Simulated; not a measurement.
# CBrF3 (bromofluoroform): levels of theory compared

We compute a comparison of 3 runs (PBE0/def2-SVP, BCCD(T)/def2-SVP, CCSD(T)/def2-SVP) of CBrF3 (bromofluoroform). 

The results are computed with an electronic-structure code.

59 further runs of the same task are left out: 8 that didn't finish, 51 set aside as unsound or not needed.

## 1. The system as given

CBrF3 has 5 atoms, charge 0, and is taken as a singlet. SMILES: `FC(F)(F)Br`. The C2–F3 distance was set to 1.717 Å, away from the relaxed value.

Bond lengths: F1–C2 1.321 Å, C2–F4 1.321 Å, C2–Br5 1.931 Å. Angles: F1–C2–F4 108.8°, F1–C2–Br5 110.1°, F4–C2–Br5 110.1°. A long bond or contact: C2–F3 1.717 Å.

## 2. A single-point energy at PBE0/def2-SVP (run 1)

Input file run.yaml:

```yaml
crystal:
  periodic: [false, false, false]
  atoms:
    - {symbol: F, position_ang: [0.260412, 0.367511, 1.456474]}
    - {symbol: C, position_ang: [0.264212, 0.220121, 0.143914]}
    - {symbol: F, position_ang: [-0.703820, -1.138350, -0.263400]}
    - {symbol: F, position_ang: [1.502892, -0.004509, -0.255766]}
    - {symbol: Br, position_ang: [-0.430048, 1.809321, -0.705186]}
basis:
  gaussian:
    orbitals: def2-SVP
hamiltonian:
  xc: pbe0
accuracy: high
output: {orbitals: {seedname: orbitals}}
```

On the command line:

```console
$ dft run run.yaml --threads 1 --pin off --max-ram 3480MiB --events-out events.jsonl --progress --plain --runs-dir runs
```

What it wrote:

```text
Warning: RAYON_NUM_THREADS=1 ignored (pool sized by the plan → 1); use --threads N
Functional definition: PBE0
  name "PBE0"
  parameter a = 0.25
  parameter kappa = 0.804
  parameter beta = 0.06672455060314922
  exchange = (1 - a)*pbe_x(kappa = kappa, mu = beta*pi^2/3) + a*exact_x
  correlation = pbe_c(beta = beta)
1750 factors; integrals over basis functions are off by at most 4.8e-9 eV
mean field evaluation 1: about -79196.1218 eV, gradient 4.4e1 eV
mean field evaluation 2: about -79183.5133 eV, gradient 9.7e1 eV
mean field evaluation 4: about -79199.5086 eV, gradient 4.8e0 eV
mean field evaluation 8: about -79199.7027 eV, gradient 1.7e-1 eV
mean field evaluation 16: about -79199.7027 eV, gradient 6.3e-5 eV
mean field -79199.70274980 eV, -2910.5353925684 hartree, gradient 2.5e-8 eV, S^2 0.000000; 0 other end points of the search recorded, 0 dependent functions left out
reference -79199.70275104 eV, -2910.5353926140 hartree; 34, 34 occupied and 54, 54 virtual orbitals, 1750 factors
Total energy: -79199.70275104 eV, -2910.5353926140 hartree
```

Run time: 7.2 s. Hardware: 1 thread of Arm Neoverse V2, shared host; peak memory 0.29 GiB.

## 3. A single-point energy at BCCD(T)/def2-SVP (run 2)

run.yaml, as its differences from that of step 2:

```diff
@@ -1 +1,4 @@
+basis:
+  gaussian:
+    orbitals: def2-SVP
 crystal:
@@ -8,8 +11,7 @@
     - {symbol: Br, position_ang: [-0.430048, 1.809321, -0.705186]}
-basis:
-  gaussian:
-    orbitals: def2-SVP
-hamiltonian:
-  xc: pbe0
+correlation:
+  method: bccd_t
+  frozen_orbitals: {Br: 9, C: 1, F: 1}
+scf:
+  omitted_lower_state_checks: [cluster_reference, increment]
 accuracy: high
-output: {orbitals: {seedname: orbitals}}
```

On the command line:

```console
$ dft run run.yaml --threads 1 --pin off --max-ram 3480MiB --events-out events.jsonl --progress --plain --runs-dir runs
```

What it wrote (excerpt; [...] marks lines left out):

```text
Warning: RAYON_NUM_THREADS=1 ignored (pool sized by the plan → 1); use --threads N
Functional definition: HF
  name "HF"
[...]
1750 factors; integrals over basis functions are off by at most 4.8e-9 eV
[...]
mean field -79128.65821242 eV, -2907.9245539754 hartree, gradient 1.7e-8 eV, S^2 0.000000; 0 other end points of the search recorded, 0 dependent functions left out
13 core orbitals not correlated: weight in the atoms' cores, before any rotation towards them, 1.000 or more for the frozen orbitals, at most 0.000 for the correlated occupied ones
reference -79128.65821242 eV, -2907.9245539754 hartree; 21, 21 occupied and 54, 54 virtual orbitals, 1750 factors
second order -25.39812037 eV of doubles, -0.00000000 eV of singles
cycle   1  -24.77501251 eV  change    6.2e-1 eV  update   1.2e-1
[...]
cycle  23  -25.48750280 eV  change   -2.0e-9 eV  update   2.5e-9
perturbative correction -0.72901457 eV, -0.0267907912 hartree
Total energy: -79154.87472979 eV, -2908.8879932185 hartree
Checks for a lower state left out: cluster_reference, increment
```

Run time: 42 s. Hardware: 1 thread of Arm Neoverse V2, shared host; peak memory 0.68 GiB.

## 4. The energy at CCSD(T)/def2-SVP (run 3)

Input file in.yaml:

```yaml
crystal:
  periodic: [false, false, false]
  atoms:
    - symbol: F
      position_ang: [0.260412, 0.367511, 1.456474]
    - symbol: C
      position_ang: [0.264212, 0.220121, 0.143914]
    - symbol: F
      position_ang: [-0.703820, -1.138350, -0.263400]
    - symbol: F
      position_ang: [1.502892, -0.004509, -0.255766]
    - symbol: Br
      position_ang: [-0.430048, 1.809321, -0.705186]
basis:
  gaussian:
    orbitals: def2-SVP
correlation:
  method: ccsd_t
  frozen_orbitals: {Br: 9, C: 1, F: 1}
accuracy: high
scf:
  omitted_lower_state_checks: [cluster_reference, increment]
```

On the command line:

```console
$ dft run in.yaml --threads 1 --pin off --max-ram 3480MiB --events-out events.jsonl --progress --plain --runs-dir runs
```

What it wrote (excerpt; [...] marks lines left out):

```text
Warning: RAYON_NUM_THREADS=1 ignored (pool sized by the plan → 1); use --threads N
[... 2 set-up lines as earlier in the session ...]
[...]
1750 factors; integrals over basis functions are off by at most 4.8e-9 eV
[...]
mean field -79128.65821242 eV, -2907.9245539754 hartree, gradient 1.7e-8 eV, S^2 0.000000; 0 other end points of the search recorded, 0 dependent functions left out
13 core orbitals not correlated: weight in the atoms' cores, before any rotation towards them, 1.000 or more for the frozen orbitals, at most 0.000 for the correlated occupied ones
reference -79128.65821242 eV, -2907.9245539754 hartree; 21, 21 occupied and 54, 54 virtual orbitals, 1750 factors
second order -25.39812037 eV of doubles, -0.00000000 eV of singles
cycle   1  -24.84069129 eV  change    5.6e-1 eV  update   1.2e-1
[...]
cycle  24  -25.56422460 eV  change   -2.2e-9 eV  update   1.3e-9
perturbative correction -0.63672426 eV, -0.0233991849 hartree
Total energy: -79154.85916128 eV, -2908.8874210863 hartree
Checks for a lower state left out: cluster_reference, increment
```

It took 34 s on 1 thread of Arm Neoverse V2, shared host; peak memory 0.49 GiB.

## 5. The series

| run | level | frozen core orbitals | energy (Eh) | wall time |
| --- | --- | --- | --- | --- |
| 1 | PBE0/def2-SVP | – | -2910.535393 | 7.2 s |
| 2 | BCCD(T)/def2-SVP | 13 | -2908.887993 | 42 s |
| 3 | CCSD(T)/def2-SVP | 13 | -2908.887421 | 34 s |

## 6. Summary of results

| quantity | value |
| --- | --- |
| run 3: total energy | -2908.88742 Eh |
| run 3: correlation energy (13 core orbitals frozen) | -962.9 mEh |
| run 3: (T) correction | -23.40 mEh |
| run 3: T1 diagnostic | 0.013 |

All runs together took 83 s, the longest 42 s.
